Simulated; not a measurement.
# TlBr3: structure types compared, part 2 of 4

Which of 2 starting structures gives the lowest energy for TlBr3? Each is relaxed alike.

DFT PBE, scalar-relativistic, plane waves, PAW. Earlier steps stand in the parts before.

### 3 Relaxing cell and atoms (candidate A)

Contents of input.yaml:

```yaml
crystal:
  lattice:
    - [5.9551904164, 0.0, 0.0]
    - [-2.9775952082, 5.1573461851, 0.0]
    - [0.0, 0.0, 6.2850855081]
  atoms:
    - { symbol: Tl, position: [0.0, 0.0, 0.0] }
    - { symbol: Br, position: [0.0, 0.0, 0.5] }
    - { symbol: Br, position: [0.3333333333, 0.6666666667, 0.0] }
    - { symbol: Br, position: [0.6666666667, 0.3333333333, 0.0] }
basis:
  ecutwfc: 420
kpoints:
  mp_grid: { grid: [12, 12, 8] }
hamiltonian:
  xc: pbe
scf:
  occupations: { method: gaussian, width: 0.1 }
output:
  forces: true
  stress: true
  eigenvalues: true
relax:
  adjacent_minimum: "off"
  f_tol: 0.01
  max_steps: 80
  cell: { stress_tol: 0.05 }
```

The run is started by

```sh
$ dft run input.yaml --threads 1 --pin off --max-ram 2560MiB --backend cpu --events-out ev --progress --plain --runs-dir out
```

The program printed:

```text
Warning: RAYON_NUM_THREADS=1 ignored (pool sized by the plan → 1); use --threads N
Engine: dft, x86_64-unknown-linux-gnu
Pseudopotentials: kind: paw
Pseudopotential: Tl, paw, valence charge 13, recommended cutoff 420 eV (normal), Tl.paw
Pseudopotential: Br, paw, valence charge 7, recommended cutoff 420 eV (normal), Br.paw
Functional definition: PBE
  parameter kappa = 0.804
  parameter beta = 0.06672455060314922
  exchange = pbe_x(kappa = kappa, mu = beta*pi^2/3)
  correlation = pbe_c(beta = beta)
Crystal: 4 atoms, lattice volume = 193.034 Å³
Basis set: ecut = 420 eV, 3801 PW (Γ), exchange–correlation on 80×80×90 points (8 copies of the dense FFT grid, shifted against one another)
Bands: 21, of which v1, the nominal top of the filled ones, is band 17 counted from 1 (16 counted from 0)
Symmetry: 24 space group operations
Space group: P6/mmm (ITA 191), of the structure as read, at distance tolerance 5.8e-5 Å
k-points: 95 of 1152
Non-local potential: Tl, projectors of the file, l = 0: 2, l = 1: 2, l = 2: 2, l = 3: 1
Non-local potential: Br, projectors of the file, l = 0: 2, l = 1: 2, l = 2: 2
PAW form: soft (Blöchl's): semilocal exchange-correlation on the pseudo side does not see the compensation charge
PAW one-centre angular grid: Tl, 590 points (default); XC on 64 Gauss nodes
PAW one-centre angular grid: Br, 110 points (default); XC on 64 Gauss nodes
Initial density: superposition of atomic densities (neutral atoms: chi_scale 0, normalization atom), corrected by the library's trained network
Initial wavefunctions: pseudopotential atomic-orbital guess
Functional: x = pbe(κ = 0.804, μ = 0.2195149727645171), c = pbe(β = 0.06672455060314922)
SCF iter   1: F=—  HF=-19794.021632 eV  |F-HF|=—  |Δ(HF+E_count)|=         —  Δρ=3.78e-3  dr2=4.14e-2  ethr=1.77e-3  ⟨swp⟩=7.2  Hψ=10147  notcnv=0
preconditioner: auto → LDOS  [metal: Δε(μ)=0.002 eV  Ē_g=9.921 eV  σ=0.100 eV  W_gap=0.01  n_scr=22 (ndim 8)  ℏωp=15.6 eV  f_vac=0.230  D(μ)=9.22/eV (n_scr^D=82)  β→1.0]
SCF iter   2: F=—  HF=-19794.010834 eV  |F-HF|=—  |Δ(HF+E_count)|=   1.08e-2  Δρ=2.24e-3  dr2=1.26e-2  ethr=1.22e-4  ⟨swp⟩=2.2  Hψ=4309  notcnv=0
SCF iter   3: F=—  HF=-19794.008763 eV  |F-HF|=—  |Δ(HF+E_count)|=   2.07e-3  Δρ=4.79e-4  dr2=1.22e-3  ethr=3.72e-5  ⟨swp⟩=2.0  Hψ=2333  notcnv=0
SCF iter   4: F=—  HF=-19794.008466 eV  |F-HF|=—  |Δ(HF+E_count)|=   2.97e-4  Δρ=1.84e-4  dr2=1.90e-4  ethr=3.58e-6  ⟨swp⟩=2.3  Hψ=2969  notcnv=0
SCF iter   5: F=—  HF=-19794.008427 eV  |F-HF|=—  |Δ(HF+E_count)|=   3.89e-5  Δρ=5.52e-5  dr2=1.38e-5  ethr=5.59e-7  ⟨swp⟩=1.8  Hψ=2917  notcnv=0
SCF iter   6: F=—  HF=-19794.008446 eV  |F-HF|=—  |Δ(HF+E_count)|=   1.90e-5  Δρ=1.15e-5  dr2=5.64e-7  ethr=4.06e-8  ⟨swp⟩=1.3  Hψ=2394  notcnv=0
SCF iter   7: F=-19794.008446 eV  HF=-19794.008446 eV  |F-HF|=8.98e-9  |Δ(HF+E_count)|=   3.13e-8  Δρ=2.23e-6  dr2=1.44e-8  ethr=2.94e-10  ⟨swp⟩=6.5  Hψ=10389  notcnv=0
SCF 1 converged in 7 iterations: F = -19794.008446 eV  dr2 = 1.44e-8
relax step   1: F+E_penalty+E_count = -19794.00844596 eV  Δ(F+E_penalty+E_count) = +0.000e0 eV  max|allowed force component| = 1.480e-16 eV/Å  Δτ_max = 0.0000 Å  P = -2.284 GPa  Ω = 193.034 Å³  (7 SCF iters, dr2 threshold 1.00e-7 eV, accepted)
Crystal: 4 atoms, lattice volume = 177.690 Å³
Basis set: ecut = 420 eV, 3453 PW (Γ), exchange–correlation on 80×80×90 points (8 copies of the dense FFT grid, shifted against one another)
Initial density: handed on by an earlier stage of this run
Initial wavefunctions: those handed on with the density
iter 1 solved again at ethr=1.12e-4 eV; its pass at ethr=3.10e-3 eV (dr2=3.81e-2 eV) is discarded
SCF iter   1: F=—  HF=-19794.246646 eV  |F-HF|=—  |Δ(HF+E_count)|=         —  Δρ=2.61e-3  dr2=3.86e-2  ethr=1.12e-4  ⟨swp⟩=1.9  Hψ=12389  notcnv=0
preconditioner: auto → LDOS  [metal: Δε(μ)=0.003 eV  Ē_g=10.154 eV  σ=0.100 eV  W_gap=0.02  n_scr=20 (ndim 8)  ℏωp=16.2 eV  f_vac=0.198  D(μ)=6.47/eV (n_scr^D=58)  β→1.0]
SCF iter   2: F=—  HF=-19794.240510 eV  |F-HF|=—  |Δ(HF+E_count)|=   6.14e-3  Δρ=8.64e-4  dr2=2.59e-3  ethr=1.12e-4  ⟨swp⟩=1.0  Hψ=1995  notcnv=0
SCF iter   3: F=—  HF=-19794.240228 eV  |F-HF|=—  |Δ(HF+E_count)|=   2.82e-4  Δρ=3.40e-4  dr2=5.48e-4  ethr=7.61e-6  ⟨swp⟩=2.5  Hψ=3267  notcnv=0
SCF iter   4: F=—  HF=-19794.240092 eV  |F-HF|=—  |Δ(HF+E_count)|=   1.35e-4  Δρ=2.29e-4  dr2=7.43e-5  ethr=1.61e-6  ⟨swp⟩=2.0  Hψ=2846  notcnv=0
SCF iter   5: F=—  HF=-19794.240088 eV  |F-HF|=—  |Δ(HF+E_count)|=   4.09e-6  Δρ=3.59e-5  dr2=4.55e-6  ethr=2.19e-7  ⟨swp⟩=2.1  Hψ=2794  notcnv=0
SCF iter   6: F=-19794.240087 eV  HF=-19794.240087 eV  |F-HF|=1.99e-7  |Δ(HF+E_count)|=   1.20e-6  Δρ=1.24e-5  dr2=2.90e-7  ethr=1.18e-9  ⟨swp⟩=5.6  Hψ=12068  notcnv=0
SCF 2 converged in 6 iterations: F = -19794.240087 eV  dr2 = 2.90e-7
relax step   2: F+E_penalty+E_count = -19794.24008696 eV  Δ(F+E_penalty+E_count) = -2.316e-1 eV  max|allowed force component| = 7.610e-16 eV/Å  Δτ_max = 0.0000 Å  P = -2.111 GPa  Ω = 177.690 Å³  energy of the carried Pulay correction = +1.164e-3 eV  (6 SCF iters, dr2 threshold 4.00e-7 eV, accepted)
Crystal: 4 atoms, lattice volume = 161.316 Å³
Basis set: ecut = 420 eV, 3211 PW (Γ), exchange–correlation on 80×80×90 points (8 copies of the dense FFT grid, shifted against one another)
iter 1 solved again at ethr=3.19e-5 eV; its pass at ethr=3.10e-3 eV (dr2=1.08e-2 eV) is discarded
SCF iter   1: F=—  HF=-19794.455775 eV  |F-HF|=—  |Δ(HF+E_count)|=         —  Δρ=1.79e-3  dr2=1.11e-2  ethr=3.19e-5  ⟨swp⟩=2.2  Hψ=14081  notcnv=0
preconditioner: auto → LDOS  [metal: Δε(μ)=0.019 eV  Ē_g=10.531 eV  σ=0.100 eV  W_gap=0.11  n_scr=20 (ndim 8)  ℏωp=17.0 eV  f_vac=0.170  D(μ)=6.10/eV (n_scr^D=58)  β→1.0]
SCF iter   2: F=—  HF=-19794.453500 eV  |F-HF|=—  |Δ(HF+E_count)|=   2.28e-3  Δρ=8.70e-4  dr2=1.40e-3  ethr=3.19e-5  ⟨swp⟩=2.0  Hψ=2674  notcnv=0
SCF iter   3: F=—  HF=-19794.453315 eV  |F-HF|=—  |Δ(HF+E_count)|=   1.85e-4  Δρ=3.83e-4  dr2=6.10e-4  ethr=4.13e-6  ⟨swp⟩=2.2  Hψ=2904  notcnv=0
SCF iter   4: F=—  HF=-19794.453143 eV  |F-HF|=—  |Δ(HF+E_count)|=   1.72e-4  Δρ=1.64e-4  dr2=3.15e-5  ethr=1.80e-6  ⟨swp⟩=2.0  Hψ=2872  notcnv=0
SCF iter   5: F=—  HF=-19794.453161 eV  |F-HF|=—  |Δ(HF+E_count)|=   1.76e-5  Δρ=1.34e-5  dr2=4.36e-7  ethr=9.25e-8  ⟨swp⟩=2.1  Hψ=2864  notcnv=0
SCF iter   6: F=-19794.453161 eV  HF=-19794.453161 eV  |F-HF|=2.16e-9  |Δ(HF+E_count)|=   4.45e-8  Δρ=3.68e-6  dr2=3.06e-8  ethr=1.18e-9  ⟨swp⟩=7.0  Hψ=10001  notcnv=0
SCF 3 converged in 6 iterations: F = -19794.453161 eV  dr2 = 3.06e-8
relax step   3: F+E_penalty+E_count = -19794.45316090 eV  Δ(F+E_penalty+E_count) = -2.131e-1 eV  max|allowed force component| = 6.939e-16 eV/Å  Δτ_max = 0.0000 Å  P = -1.342 GPa  Ω = 161.316 Å³  energy of the carried Pulay correction = +2.605e-3 eV  (6 SCF iters, dr2 threshold 4.00e-7 eV, accepted)
Crystal: 4 atoms, lattice volume = 145.550 Å³
Basis set: ecut = 420 eV, 2863 PW (Γ), exchange–correlation on 80×80×90 points (8 copies of the dense FFT grid, shifted against one another)
iter 1 solved again at ethr=2.70e-5 eV; its pass at ethr=3.10e-3 eV (dr2=9.20e-3 eV) is discarded
SCF iter   1: F=—  HF=-19794.511566 eV  |F-HF|=—  |Δ(HF+E_count)|=         —  Δρ=1.84e-3  dr2=9.15e-3  ethr=2.70e-5  ⟨swp⟩=2.4  Hψ=14461  notcnv=0
preconditioner: auto → LDOS  [metal: Δε(μ)=0.005 eV  Ē_g=10.916 eV  σ=0.100 eV  W_gap=0.03  n_scr=20 (ndim 8)  ℏωp=17.9 eV  f_vac=0.144  D(μ)=5.20/eV (n_scr^D=40)  β→1.0]
SCF iter   2: F=—  HF=-19794.508811 eV  |F-HF|=—  |Δ(HF+E_count)|=   2.76e-3  Δρ=8.98e-4  dr2=8.15e-4  ethr=2.69e-5  ⟨swp⟩=2.1  Hψ=3303  notcnv=0
SCF iter   3: F=—  HF=-19794.508712 eV  |F-HF|=—  |Δ(HF+E_count)|=   9.90e-5  Δρ=2.81e-4  dr2=2.48e-4  ethr=2.40e-6  ⟨swp⟩=2.3  Hψ=3338  notcnv=0
SCF iter   4: F=—  HF=-19794.508668 eV  |F-HF|=—  |Δ(HF+E_count)|=   4.38e-5  Δρ=7.50e-5  dr2=2.23e-5  ethr=7.31e-7  ⟨swp⟩=2.0  Hψ=2746  notcnv=0
SCF iter   5: F=—  HF=-19794.508663 eV  |F-HF|=—  |Δ(HF+E_count)|=   5.10e-6  Δρ=2.42e-5  dr2=2.28e-6  ethr=6.57e-8  ⟨swp⟩=2.2  Hψ=2622  notcnv=0
SCF iter   6: F=-19794.508662 eV  HF=-19794.508662 eV  |F-HF|=4.67e-8  |Δ(HF+E_count)|=   6.52e-7  Δρ=4.19e-6  dr2=5.64e-8  ethr=1.18e-9  ⟨swp⟩=7.1  Hψ=10653  notcnv=0
SCF 4 converged in 6 iterations: F = -19794.508662 eV  dr2 = 5.64e-8
relax step   4: F+E_penalty+E_count = -19794.50866219 eV  Δ(F+E_penalty+E_count) = -5.550e-2 eV  max|allowed force component| = 3.469e-16 eV/Å  Δτ_max = 0.0000 Å  P = +0.534 GPa  Ω = 145.550 Å³  energy of the carried Pulay correction = +4.244e-3 eV  (6 SCF iters, dr2 threshold 4.00e-7 eV, accepted)
Crystal: 4 atoms, lattice volume = 148.461 Å³
Basis set: ecut = 420 eV, 2923 PW (Γ), exchange–correlation on 80×80×90 points (8 copies of the dense FFT grid, shifted against one another)
iter 1 solved again at ethr=3.98e-6 eV; its pass at ethr=3.10e-3 eV (dr2=1.35e-3 eV) is discarded
SCF iter   1: F=—  HF=-19794.518805 eV  |F-HF|=—  |Δ(HF+E_count)|=         —  Δρ=5.82e-4  dr2=1.45e-3  ethr=3.98e-6  ⟨swp⟩=2.3  Hψ=13463  notcnv=0
preconditioner: auto → LDOS  [metal: Δε(μ)=0.032 eV  Ē_g=10.803 eV  σ=0.100 eV  W_gap=0.18  n_scr=20 (ndim 8)  ℏωp=17.8 eV  f_vac=0.153  D(μ)=5.20/eV (n_scr^D=28)  β→1.0]
SCF iter   2: F=—  HF=-19794.518482 eV  |F-HF|=—  |Δ(HF+E_count)|=   3.23e-4  Δρ=1.83e-4  dr2=5.45e-5  ethr=3.98e-6  ⟨swp⟩=2.7  Hψ=3455  notcnv=0
SCF iter   3: F=—  HF=-19794.518498 eV  |F-HF|=—  |Δ(HF+E_count)|=   1.62e-5  Δρ=9.11e-5  dr2=9.88e-6  ethr=1.60e-7  ⟨swp⟩=2.3  Hψ=3500  notcnv=0
SCF iter   4: F=—  HF=-19794.518495 eV  |F-HF|=—  |Δ(HF+E_count)|=   3.13e-6  Δρ=2.67e-5  dr2=1.30e-6  ethr=2.91e-8  ⟨swp⟩=2.0  Hψ=2542  notcnv=0
SCF iter   5: F=-19794.518494 eV  HF=-19794.518494 eV  |F-HF|=9.17e-8  |Δ(HF+E_count)|=   2.73e-7  Δρ=9.64e-6  dr2=1.41e-7  ethr=1.18e-9  ⟨swp⟩=6.8  Hψ=9411  notcnv=0
SCF 5 converged in 5 iterations: F = -19794.518494 eV  dr2 = 1.41e-7
relax step   5: F+E_penalty+E_count = -19794.51849422 eV  Δ(F+E_penalty+E_count) = -9.832e-3 eV  max|allowed force component| = 1.619e-17 eV/Å  Δτ_max = 0.0000 Å  P = +0.005 GPa  Ω = 148.461 Å³  energy of the carried Pulay correction = +3.923e-3 eV  (5 SCF iters, dr2 threshold 4.00e-7 eV, accepted)
Crystal: 4 atoms, lattice volume = 148.608 Å³
Basis set: ecut = 420 eV, 2935 PW (Γ), exchange–correlation on 80×80×90 points (8 copies of the dense FFT grid, shifted against one another)
iter 1 solved again at ethr=2.60e-7 eV; its pass at ethr=3.10e-3 eV (dr2=8.85e-5 eV) is discarded
SCF iter   1: F=—  HF=-19794.518583 eV  |F-HF|=—  |Δ(HF+E_count)|=         —  Δρ=8.79e-5  dr2=3.67e-5  ethr=2.60e-7  ⟨swp⟩=3.0  Hψ=12437  notcnv=0
preconditioner: auto → LDOS  [metal: Δε(μ)=0.017 eV  Ē_g=10.801 eV  σ=0.100 eV  W_gap=0.09  n_scr=20 (ndim 8)  ℏωp=17.8 eV  f_vac=0.153  D(μ)=5.27/eV (n_scr^D=40)  β→1.0]
SCF iter   2: F=—  HF=-19794.518573 eV  |F-HF|=—  |Δ(HF+E_count)|=   9.59e-6  Δρ=3.10e-5  dr2=2.06e-6  ethr=1.08e-7  ⟨swp⟩=2.0  Hψ=2827  notcnv=0
SCF iter   3: F=—  HF=-19794.518595 eV  |F-HF|=—  |Δ(HF+E_count)|=   2.23e-5  Δρ=1.23e-5  dr2=5.64e-7  ethr=6.07e-9  ⟨swp⟩=2.6  Hψ=3677  notcnv=0
SCF iter   4: F=—  HF=-19794.518595 eV  |F-HF|=—  |Δ(HF+E_count)|=   1.52e-7  Δρ=5.78e-6  dr2=3.62e-8  ethr=1.66e-9  ⟨swp⟩=2.1  Hψ=2927  notcnv=0
SCF iter   5: F=-19794.518595 eV  HF=-19794.518595 eV  |F-HF|=1.28e-9  |Δ(HF+E_count)|=   1.05e-8  Δρ=8.91e-7  dr2=1.55e-9  ethr=5.80e-11  ⟨swp⟩=5.9  Hψ=8797  notcnv=0
SCF 6 converged in 5 iterations: F = -19794.518595 eV  dr2 = 1.55e-9
relax step   6: F+E_penalty+E_count = -19794.51859530 eV  Δ(F+E_penalty+E_count) = -1.011e-4 eV  max|allowed force component| = 5.921e-16 eV/Å  Δτ_max = 0.0000 Å  P = -0.004 GPa  Ω = 148.608 Å³  energy of the carried Pulay correction = +3.906e-3 eV  (5 SCF iters, dr2 threshold 1.97e-8 eV, accepted)
Basis set: ecut = 420 eV, 2935 PW (Γ), exchange–correlation on 80×80×80 points (8 copies of the dense FFT grid, shifted against one another)
Initial wavefunctions: pseudopotential atomic-orbital guess (no wavefunctions were taken with the density)
iter 1 solved again at ethr=2.07e-7 eV; its pass at ethr=3.10e-3 eV (dr2=7.05e-5 eV) is discarded
SCF iter   1: F=—  HF=-19794.515561 eV  |F-HF|=—  |Δ(HF+E_count)|=         —  Δρ=1.65e-4  dr2=6.03e-6  ethr=2.07e-7  ⟨swp⟩=4.2  Hψ=17400  notcnv=0
preconditioner: auto → LDOS  [metal: Δε(μ)=0.018 eV  Ē_g=10.802 eV  σ=0.100 eV  W_gap=0.10  n_scr=20 (ndim 8)  ℏωp=17.8 eV  f_vac=0.153  D(μ)=5.26/eV (n_scr^D=40)  β→1.0]
SCF iter   2: F=—  HF=-19794.515557 eV  |F-HF|=—  |Δ(HF+E_count)|=   3.49e-6  Δρ=3.55e-5  dr2=1.63e-6  ethr=1.77e-8  ⟨swp⟩=2.1  Hψ=3467  notcnv=0
SCF iter   3: F=—  HF=-19794.515557 eV  |F-HF|=—  |Δ(HF+E_count)|=   3.33e-7  Δρ=8.69e-6  dr2=6.32e-8  ethr=4.79e-9  ⟨swp⟩=2.0  Hψ=2863  notcnv=0
SCF iter   4: F=—  HF=-19794.515557 eV  |F-HF|=—  |Δ(HF+E_count)|=   4.86e-9  Δρ=1.39e-6  dr2=1.67e-9  ethr=1.86e-10  ⟨swp⟩=2.3  Hψ=2992  notcnv=0
SCF iter   5: F=—  HF=-19794.515557 eV  |F-HF|=—  |Δ(HF+E_count)|=  6.73e-10  Δρ=2.56e-7  dr2=1.01e-10  ethr=4.93e-12  ⟨swp⟩=2.1  Hψ=3484  notcnv=0
SCF iter   6: F=-19794.515557 eV  HF=-19794.515557 eV  |F-HF|=1.82e-11  |Δ(HF+E_count)|=  7.28e-12  Δρ=4.34e-8  dr2=6.20e-12  ethr=1.00e-12  ⟨swp⟩=5.6  Hψ=8742  notcnv=0
SCF 7 converged in 6 iterations: F = -19794.515557 eV  dr2 = 6.20e-12
relax step   7: F+E_penalty+E_count = -19794.51555671 eV  Δ(F+E_penalty+E_count) = +3.039e-3 eV  max|allowed force component| = 5.181e-16 eV/Å  Δτ_max = 0.0000 Å  P = -0.015 GPa  Ω = 148.608 Å³  stress off target by 1.83e-2 GPa  SCF on the basis re-selected at this cell (its energy is not comparable with the rows above)  (6 SCF iters)
basis re-selected at this cell: Δ(F+E_penalty+E_count) = +3.039e-3 eV, ΔP = -0.011 GPa vs the last step (what re-selecting the basis moved, of the pressure what is left beyond the Pulay correction that the steps carried, after the strain that the cell walked since its last selection, with what the two solves' SCF thresholds leave and, on support functions, any second-order correction that the steps lacked; it is no measure of the basis error at this ecutwfc). The dense FFT grid was sized anew with the basis: this SCF ran on 40×40×40 points, the steps before it on 40×40×45, so part of this shift can come from that change (see relax.cell in the input reference). This SCF's stress stands 1.83e-2 GPa from its target on what of the cell is left free (relax.cell.stress_tol is 5.00e-2 GPa) and its largest allowed force component is 5.18e-16 eV/Å (relax.f_tol is 1.00e-2 eV/Å): within both
SCF converged after 6 iterations
Free energy (F): -19794.515557 eV
Harris-Foulkes:  -19794.515557 eV  (|F-HF|=1.82e-11)
Internal energy: -19794.489253 eV  (E = F + TS)
E sigma→0 (E₀):  -19794.502405 eV
Entropy (-TS):   -0.026303 eV (-6.576 meV/atom)
Fermi energy:    1.782769 eV
--- Per-component energies (eV) ---
  E_band       = -158.387004
  E_kinetic    = 730.489324
  E_local      = -2228.667786  (includes V_loc(G=0)·N_el)
  E_nonlocal   = 528.708886
  E_hartree    = 784.727003
  E_xc         = -1018.336717
  E_vxc        = -445.388767  (∫ρ·V_xc dr)
  E_paw        = -16907.850267  (= ΣΔE_a)
  E_vpaw       = -312.982732  (= ΣTr[D̂ρ^β])
  E_aug_tail   = 0.000032  (compensation charges beyond the density's cutoff)
  E_ewald      = -1683.559727
  E_smearing   = -0.026303  (= −TS)
  E_closure    = 0.000000  (closes the sum)
  Σ components = -19794.515557   (vs F -19794.515557, Δ=0.00e0)
--- Forces (eV/Å), atoms counted from 1 ---
  atom   1  Tl     0.00000000    -0.00000000     0.00000000
  atom   2  Br    -0.00000000    -0.00000000     0.00000000
  atom   3  Br    -0.00000000     0.00000000    -0.00000000
  atom   4  Br     0.00000000    -0.00000000     0.00000000
  max |Σ_I F_I| component: 8.15e-30 eV/Å
--- Stress (GPa, compression-positive) ---
       -0.013459       0.000000       0.000000
        0.000000      -0.013459       0.000000
        0.000000       0.000000      -0.018278
  P = ⅓ Tr σ = -0.0151 GPa (-0.151 kbar)
--- Band table (eV; the first three rows and the last of 95) ---
  k-point 0: bands = ["-12.4472", "-11.9684", "-11.2453", "-8.5631", "-8.5631", "-8.5333", "-8.5333", "-8.2734", "-1.6767", "-1.5765", "-0.8585", "-0.8585", "0.0095", "0.0095", "0.4356", "1.2778", "1.2778", "1.3422", "7.5682", "8.0113", "8.0113"]
  k-point 1: bands = ["-12.4395", "-11.9424", "-11.2450", "-8.5631", "-8.5631", "-8.5348", "-8.5348", "-8.3453", "-2.4282", "-0.8568", "-0.8568", "-0.6998", "0.0552", "0.0552", "0.5365", "1.2364", "1.2364", "1.3321", "7.7315", "7.8868", "7.8868"]
  k-point 2: bands = ["-12.4229", "-11.8727", "-11.2443", "-8.5630", "-8.5630", "-8.5385", "-8.5385", "-8.5239", "-2.9849", "-0.8526", "-0.8526", "-0.1617", "0.1831", "0.1831", "1.1185", "1.1185", "1.1927", "1.3079", "7.6345", "7.6345", "8.1655"]
  k-point 94: bands = ["-11.8525", "-11.8525", "-11.7479", "-8.8263", "-8.5473", "-8.5473", "-8.4881", "-8.4881", "-4.4455", "-0.3138", "-0.2060", "-0.2060", "0.1772", "0.1772", "1.2129", "1.2129", "1.9760", "3.2686", "6.3051", "7.2831", "7.2831"]
--- Relaxed structure (6 steps of the walk, 6 accepted, 1 SCFs on fresh bases) ---
  F+E_penalty+E_count = -19794.51555671 eV   max|allowed force component| = 5.181e-16 eV/Å   (the final SCF, on the basis selected at the relaxed cell)
  cell:  # Å, volume = 148.6077 Å³
    - [5.564381703394367, 0.0, 0.0]
    - [-2.7821908516971834, 4.81889591149285, -1.754328402012775e-17]
    - [0.0, -2.137941417996444e-17, 5.542131689302948]
  atoms:
    - { symbol: Tl, position: [3.555948149641066e-34, -1.2292212259604051e-34, 0.0] }
    - { symbol: Br, position: [3.851859888774472e-34, 0.0, 0.5000000000000001] }
    - { symbol: Br, position: [0.3333333333333333, 0.6666666666666667, 1.5407439555097887e-33] }
    - { symbol: Br, position: [0.6666666666666667, 0.3333333333333333, -1.7333369499485123e-33] }
```

Run time: 35 s. Hardware: 1 thread of AMD EPYC 9R45 (Zen 5), shared host; peak memory 0.67 GiB.

The steps of the relaxation:

| step | E - E(step 1) (eV/cell) | largest force component (eV/Å) | pressure (GPa) | volume (Å³) |
| --- | --- | --- | --- | --- |
| 1 | 0.0000 | 0.0000 | -2.28 | 193.03 |
| 2 | -0.2316 | 0.0000 | -2.11 | 177.69 |
| 3 | -0.4447 | 0.0000 | -1.34 | 161.32 |
| 4 | -0.5002 | 0.0000 | 0.53 | 145.55 |
| 5 | -0.5100 | 0.0000 | 0.01 | 148.46 |
| 6 | -0.5101 | 0.0000 | 0.00 | 148.61 |
| 7 | -0.5071 | 0.0000 | -0.02 | 148.61 |

Step 1 is the start. Step 7 repeats the geometry before it on a plane-wave basis chosen anew for that cell, so its energy need not be comparable with the rows above.

|  | before | after | change |
| --- | --- | --- | --- |
| a (Å) | 5.955 | 5.564 | -6.6 % |
| b (Å) | 5.955 | 5.564 | -6.6 % |
| c (Å) | 6.285 | 5.542 | -11.8 % |
| volume (Å³/atom) | 48.26 | 37.15 | -23.0 % |
| shortest distance (Å) | 3.143 | 2.771 | -11.8 % |
| space group (0.01 Å) | P6/mmm | P6/mmm | same |

The run keeps the 24 symmetry operations of the start, so it could not have lowered the symmetry.

### 4 Relaxation repeated from the new cell (candidate A)

Edit input.yaml of step 3 so:

```diff
@@ -2,5 +2,5 @@
   lattice:
-    - [5.9551904164, 0.0, 0.0]
-    - [-2.9775952082, 5.1573461851, 0.0]
-    - [0.0, 0.0, 6.2850855081]
+    - [5.5643817034, 0.0, 0.0]
+    - [-2.7821908517, 4.8188959115, 0.0]
+    - [0.0, 0.0, 5.5421316893]
   atoms:
```

The run is started by

```sh
$ dft run input.yaml --threads 1 --pin off --max-ram 2560MiB --backend cpu --events-out ev --progress --plain --runs-dir out
```

The program printed (excerpt; [...] marks lines left out):

```text
Warning: RAYON_NUM_THREADS=1 ignored (pool sized by the plan → 1); use --threads N
[...]
[... 4 set-up lines as earlier in the session ...]
[...]
Crystal: 4 atoms, lattice volume = 148.608 Å³
[...]
  F+E_penalty+E_count = -19794.51555671 eV   max|allowed force component| = 1.480e-16 eV/Å   (the final SCF, on the basis selected at the relaxed cell)
  cell:  # Å, volume = 148.6077 Å³
    - [5.564381703401312, 0.0, 0.0]
    - [-2.782190851700656, 4.818895911498863, 0.0]
    - [0.0, 0.0, 5.5421316893]
  atoms:
    - { symbol: Tl, position: [0.0, 0.0, 0.0] }
    - { symbol: Br, position: [0.0, 0.0, 0.5] }
    - { symbol: Br, position: [0.3333333333333333, 0.6666666666666667, 0.0] }
    - { symbol: Br, position: [0.6666666666666667, 0.3333333333333333, 0.0] }
```

Wall time 9 s (1 thread of AMD EPYC 9R45 (Zen 5), shared host); peak memory 0.61 GiB.

Relaxation path:

```
step  E - E(step 1) (eV/cell)  largest force component (eV/Å)  pressure (GPa)  volume (Å³)
   1                   0.0000                          0.0000           -0.02       148.61
   2                   0.0000                          0.0000           -0.02       148.61
```

Step 1 is the start. Step 2 repeats the geometry before it on a plane-wave basis chosen anew for that cell, so its energy need not be comparable with the rows above.

|  | before | after | change |
| --- | --- | --- | --- |
| a (Å) | 5.564 | 5.564 | 0.0 % |
| b (Å) | 5.564 | 5.564 | 0.0 % |
| c (Å) | 5.542 | 5.542 | 0.0 % |
| volume (Å³/atom) | 37.15 | 37.15 | 0.0 % |
| shortest distance (Å) | 2.771 | 2.771 | 0.0 % |
| space group (0.01 Å) | P6/mmm | P6/mmm | same |

The run keeps the 24 symmetry operations of the start, so it could not have lowered the symmetry.

### 5 Candidate B: A15 type (Pm-3n, No. 223)

It takes space group Pm-3n (No. 223, cubic). The conventional cell has a = 7.270 Å, b = 7.270 Å, c = 7.270 Å, α = 90.00°, β = 90.00°, γ = 90.00°. Tl (site symmetry m-3) has 12 Br at 4.06 Å as nearest neighbours. Br (site symmetry -4m2) is surrounded by 2 Br at 3.63 Å and 4 Tl at 4.06 Å.

```xyz
8
Lattice="7.2695 0.0000 0.0000 0.0000 7.2695 0.0000 0.0000 0.0000 7.2695" Properties=species:S:1:pos:R:3 pbc="T T T"
Tl    0.0000    0.0000    0.0000
Tl    3.6348    3.6348    3.6348
Br    0.0000    3.6348    1.8174
Br    0.0000    3.6348    5.4522
Br    1.8174    0.0000    3.6348
Br    5.4522    0.0000    3.6348
Br    3.6348    5.4522    0.0000
Br    3.6348    1.8174    0.0000
```

(Part 2 of 4 ends here.)
